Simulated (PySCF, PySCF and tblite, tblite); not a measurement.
# C7H14N2: a path driven as rotation about a bond, and NMR exchange, part 2 of 2

PySCF and tblite. Atoms count from 0.

## (9) Shieldings, end: PBE0/pcSseg-1 in tetrahydrofuran

Job settings and geometry (Å):

```
{"job": {"kind": "nmr", "xc": "PBE0", "basis": "pcSseg-1", "solvent": "tetrahydrofuran", "pop": false}, "charge": 0, "multiplicity": 1}
C     -3.104736     0.644988    -0.751132
N     -1.704503     0.436914    -0.527451
C     -1.281706    -0.068184     0.568788
C     -2.213446    -0.474614     1.689526
C      0.119656    -0.291321     0.810195
C      1.173674    -0.035877    -0.004986
C      1.045541     0.538905    -1.375224
N      2.444465    -0.266702     0.450520
C      3.609146    -0.325453    -0.393792
H     -3.671779    -0.292968    -0.724865
H     -3.217565     1.091770    -1.739762
H     -3.548051     1.319724    -0.009476
H     -2.788787     0.390445     2.020920
H     -2.921464    -1.220731     1.327143
H     -1.674998    -0.884207     2.538997
H      0.349539    -0.716856     1.780343
H      1.572028     1.490114    -1.437128
H     -0.009711     0.692749    -1.579964
H      1.471983    -0.138511    -2.113716
H      2.507328    -0.785810     1.313328
H      3.672465     0.571522    -1.008744
H      3.606054    -1.200821    -1.056071
H      4.496556    -0.372643     0.235252
```

What it wrote:

```text
coarse grid: 18408 points
cycle   1  E = -384.0158674587  dE =  1.132e+00  |g| = 5.255e-01  |ddm| = 4.273e+00
cycle   2  E = -383.9800746550  dE =  3.579e-02  |g| = 6.706e-01  |ddm| = 1.465e+00
cycle   3  E = -384.0826844236  dE = -1.026e-01  |g| = 1.649e-01  |ddm| = 9.336e-01
cycle   4  E = -384.0887402473  dE = -6.056e-03  |g| = 3.423e-02  |ddm| = 1.718e-01
cycle   5  E = -384.0889974057  dE = -2.572e-04  |g| = 8.204e-03  |ddm| = 4.408e-02
cycle   6  E = -384.0890094425  dE = -1.204e-05  |g| = 4.129e-03  |ddm| = 1.109e-02
cycle   7  E = -384.0890133727  dE = -3.930e-06  |g| = 8.477e-04  |ddm| = 3.812e-03
final grid: 175648 points
cycle   8  E = -384.1395231218  dE = -7.297e-05  |g| = 9.756e-03  |ddm| = 5.233e-02
cycle   9  E = -384.1395209056  dE =  2.216e-06  |g| = 1.041e-02  |ddm| = 1.791e-02
cycle  10  E = -384.1395466072  dE = -2.570e-05  |g| = 1.618e-03  |ddm| = 8.987e-03
cycle  11  E = -384.1395472228  dE = -6.156e-07  |g| = 2.848e-04  |ddm| = 1.686e-03
cycle  12  E = -384.1395472415  dE = -1.862e-08  |g| = 6.506e-05  |ddm| = 3.091e-04
cycle  13  E = -384.1395472423  dE = -8.137e-10  |g| = 2.756e-05  |ddm| = 8.440e-05
converged SCF energy = -384.1395472423

GIAO shielding tensors (ppm)
atom      isotropic    diamagn.    paramagn.     s11        s22        s33       span
  0 C      148.015     245.594     -97.579    131.595    135.595    176.853     45.258
  1 N      -30.537     333.471    -364.008   -344.347    -15.414    268.149    612.496
  2 C       12.928     254.645    -241.718    -88.207      1.419    125.570    213.778
  3 C      164.497     251.695     -87.198    153.727    155.639    184.125     30.398
  4 C       87.832     258.745    -170.913      9.486    124.698    129.311    119.825
  5 C       22.418     259.635    -237.217    -70.379      1.598    136.036    206.415
  6 C      174.522     252.181     -77.660    157.189    181.435    184.942     27.753
  7 N      166.522     327.502    -160.980     97.272    163.924    238.370    141.098
  8 C      156.151     241.952     -85.800    134.689    150.178    183.587     48.898
  9 H       28.614      28.824      -0.210     24.876     27.223     33.743      8.867
 10 H       27.798      29.198      -1.400     23.573     27.818     32.004      8.432
 11 H       28.598      28.716      -0.118     24.840     27.255     33.698      8.858
 12 H       29.670      29.656       0.014     25.698     28.482     34.831      9.133
 13 H       29.682      29.797      -0.115     25.769     28.479     34.799      9.030
 14 H       30.094      31.569      -1.475     25.852     30.248     34.182      8.330
 15 H       26.602      37.704     -11.102     23.126     24.569     32.111      8.985
 16 H       30.389      31.528      -1.140     26.169     28.621     36.376     10.207
 17 H       25.088      32.534      -7.446     15.411     23.719     36.134     20.723
 18 H       30.456      31.767      -1.311     26.156     29.245     35.968      9.812
 19 H       27.759      36.717      -8.958     19.628     29.017     34.634     15.005
 20 H       28.556      27.795       0.761     24.044     27.942     33.682      9.638
 21 H       28.824      27.644       1.181     24.322     26.445     35.706     11.384
 22 H       28.815      25.726       3.089     24.308     26.867     35.268     10.960
```

Wall time 39 s (1 thread of Arm Neoverse V1, shared host); peak memory 1.2 GiB.

In short: HOMO -5.36 eV, LUMO -0.33 eV; dipole 3.38 D.

## (10) Single-point energy, saddle of leg 1: PBE0/pcSseg-1 in tetrahydrofuran

Job settings and geometry (Å):

```
{"job": {"kind": "sp", "xc": "PBE0", "basis": "pcSseg-1", "solvent": "tetrahydrofuran", "pop": false}, "charge": 0, "multiplicity": 1}
C     -3.094054     0.692491    -0.581949
N     -1.669632     0.676450    -0.432251
C     -1.109434    -0.051400     0.447905
C     -1.871857    -0.933154     1.408286
C      0.337591    -0.060867     0.582609
C      1.248234     0.441870    -0.263156
C      0.944587     1.150090    -1.536772
N      2.656532     0.319324    -0.016441
C      3.138608    -1.041277     0.138206
H     -3.487368    -0.291610    -0.859930
H     -3.335642     1.403512    -1.372123
H     -3.600277     1.001904     0.338869
H     -2.532994    -0.322146     2.024212
H     -2.496958    -1.629662     0.848534
H     -1.208896    -1.498797     2.056262
H      0.698661    -0.558560     1.475418
H      1.031722     2.224750    -1.383262
H     -0.071109     0.935083    -1.852679
H      1.671832     0.860981    -2.292096
H      2.917324     0.872153     0.795338
H      2.856206    -1.607176    -0.749014
H      2.750917    -1.569293     1.020811
H      4.226007    -1.014666     0.203223
```

What it wrote:

```text
coarse grid: 18408 points
cycle   1  E = -384.0028208396  dE =  1.056e+00  |g| = 5.107e-01  |ddm| = 4.239e+00
cycle   2  E = -383.9854773547  dE =  1.734e-02  |g| = 6.047e-01  |ddm| = 1.164e+00
cycle   3  E = -384.0647739601  dE = -7.930e-02  |g| = 1.456e-01  |ddm| = 6.562e-01
cycle   4  E = -384.0691933722  dE = -4.419e-03  |g| = 4.021e-02  |ddm| = 1.465e-01
cycle   5  E = -384.0695501363  dE = -3.568e-04  |g| = 7.691e-03  |ddm| = 4.465e-02
cycle   6  E = -384.0695598637  dE = -9.727e-06  |g| = 3.695e-03  |ddm| = 1.013e-02
cycle   7  E = -384.0695628334  dE = -2.970e-06  |g| = 7.277e-04  |ddm| = 3.282e-03
final grid: 175648 points
cycle   8  E = -384.1202457118  dE = -6.353e-05  |g| = 9.709e-03  |ddm| = 5.102e-02
cycle   9  E = -384.1202434848  dE =  2.227e-06  |g| = 1.033e-02  |ddm| = 1.887e-02
cycle  10  E = -384.1202694030  dE = -2.592e-05  |g| = 1.541e-03  |ddm| = 9.457e-03
cycle  11  E = -384.1202699714  dE = -5.684e-07  |g| = 2.673e-04  |ddm| = 1.555e-03
cycle  12  E = -384.1202699867  dE = -1.538e-08  |g| = 9.817e-05  |ddm| = 2.915e-04
cycle  13  E = -384.1202699887  dE = -1.904e-09  |g| = 3.283e-05  |ddm| = 1.203e-04
cycle  14  E = -384.1202699889  dE = -2.007e-10  |g| = 1.108e-05  |ddm| = 3.591e-05
converged SCF energy = -384.1202699889
```

Run time: 21 s. Hardware: 1 thread of Arm Neoverse V1, shared host; peak memory 0.93 GiB.

This run: HOMO -6.51 eV, LUMO -0.93 eV; dipole 3.06 D.

## (11) Barriers, rates and exchange

Job settings and geometry (Å):

```
{"job": {"smiles": "CN=C(C)C=C(C)NC", "charge": 0, "mult": 1, "motion": "rotation", "what": "enamine", "atoms": [5, 7], "drives": [{"terms": [["t", [4, 5, 7, 8], 0.25], ["t", [4, 5, 7, 19], 0.25], ["t", [6, 5, 7, 8], 0.25], ["t", [6, 5, 7, 19], 0.25]], "by": 180, "n": 12}], "flip": [5, 7], "study": "path", "level": {"kind": "nmr", "xc": "PBE0", "basis": "pcSseg-1", "solvent": "tetrahydrofuran"}, "fields": [270, 600, 800], "first": 5, "seed": 962, "kind": "path"}, "charge": 0, "multiplicity": 1}
C     -3.113147     0.803090    -0.468373
N     -1.688155     0.650936    -0.468610
C     -1.117106    -0.204696     0.289955
C     -1.891631    -1.100709     1.231660
C      0.314455    -0.374893     0.305217
C      1.242392     0.274295    -0.437745
C      0.924514     1.344546    -1.432340
N      2.576449    -0.026276    -0.369757
C      3.164334    -0.897760     0.613717
H     -3.628686    -0.118182    -0.763821
H     -3.361117     1.586003    -1.186226
H     -3.498210     1.096204     0.515260
H     -2.467731    -0.491792     1.929266
H     -2.598906    -1.706450     0.664137
H     -1.239451    -1.759890     1.796899
H      0.663657    -1.123737     1.000678
H      1.343250     2.296362    -1.105247
H     -0.154167     1.435923    -1.512812
H      1.354771     1.096285    -2.401562
H      3.194557     0.650733    -0.786987
H      2.736066    -1.898174     0.528800
H      3.004612    -0.537926     1.637344
H      4.234498    -0.966908     0.430626
```

What it wrote:

```text
stationary points (kcal/mol above the start)
  n  kind          group   xTB      DFT    lowest mode
  0  minimum      C1       0.00     0.00      35.5
  1  saddle       C1      10.62    13.93    -169.4
  2  saddle       C1       9.84    12.19    -111.5
  3  minimum      C1       0.04     1.90      53.7

GFN2-xTB energies: T/K, barrier G, reaction G (kcal/mol), k forward, k back (1/s)
 150.00     9.82     0.38      0.018      0.065
 200.00     9.95     0.44       72.5        218
 250.00    10.10     0.49   1.07e+04   2.89e+04
 298.15    10.27     0.55   2.72e+05   6.84e+05
 350.00    10.48     0.61   3.27e+06   7.82e+06
 400.00    10.69     0.66   1.96e+07   4.51e+07
 500.00    11.14     0.77   2.42e+08   5.25e+08

PBE0/pcSseg-1 + D3(BJ), IEF-PCM tetrahydrofuran energies: T/K, barrier G, reaction G (kcal/mol), k forward, k back (1/s)
 150.00    12.17     2.23    5.9e-06     0.0106
 200.00    12.29     2.29      0.157       49.6
 250.00    12.45     2.34       72.1   8.06e+03
 298.15    12.62     2.40   3.82e+03   2.19e+05
 350.00    12.82     2.46   8.21e+04    2.8e+06
 400.00    13.03     2.51    7.5e+05   1.77e+07
 500.00    13.48     2.62   1.69e+07   2.37e+08
```

Barriers by level (kcal/mol; entropies in cal/(mol K)). Zero-point and thermal terms come from xTB in every row. ΔG‡ leaves symmetry out; the rate counts one path and all 2 saddles; effective ΔG‡, where given, is the barrier that would give that rate by Eyring's equation alone:

```
                                          level    ΔE‡  with zero-point    ΔH‡   ΔS‡  ΔG‡ (298 K)  ΔE of reaction  k at 298 K (1/s)  effective ΔG‡
                                       GFN2-xTB   9.84             9.65   9.05  -4.1        10.27            0.04           2.7e+05          10.04
PBE0/pcSseg-1 + D3(BJ), IEF-PCM tetrahydrofuran  12.19            11.99  11.39  -4.1        12.62            1.89           3.8e+03          12.57
```

Sites that the driver pairs across this motion, and where their lines would merge (no couplings; faster rotations or exchange between molecules can average them sooner):

```csv
nucleus,sites: shielding (ppm),proton frequency (MHz),spread (Hz),coalescence (K),lines at 298 K
$^{13}$C,C6: 170.9; C6 (end): 174.5,800,728,not given,–
$^{13}$C,C5: 25.7; C5 (end): 22.4,800,668,not given,–
$^{13}$C,C4: 91.0; C4 (end): 87.8,800,629,not given,–
$^{15}$N,N1: -37.7; N1 (end): -30.5,800,578,not given,–
$^{1}$H,H19: 28.11; H19 (end): 27.76,800,283,not given,–
$^{15}$N,N7: 163.6; N7 (end): 166.5,800,236,not given,–
$^{1}$H,H15: 26.89; H15 (end): 26.60,800,229,not given,–
$^{13}$C,C3: 164.0; C3 (end): 164.5,800,91,not given,–
```

A dash: the driver gave no coalescence for this row (it judged the minor form too scarce).

Rows that set an atom against itself at the end compare its shielding in the two forms.

## (12) Results

This closing draws on all 2 parts.

| quantity | value |
| --- | --- |
| barrier (PBE0/pcSseg-1 + D3(BJ), IEF-PCM tetrahydrofuran) | ΔE‡ 12.2, ΔG‡(298 K) 12.6 kcal/mol |
| barrier (GFN2-xTB) | ΔE‡ 9.8 kcal/mol |
| rate at 298 K | 3.8e+03 s⁻¹ |
| end of the path | 1.9 kcal/mol from the start |

The barrier is 12.2 kcal/mol at the DFT level (xTB: 9.8); with thermal terms and the count of paths the DFT value gives a rate of 3.8e+03 s⁻¹ at 298 K. An error of 1.4 kcal/mol changes that rate tenfold.
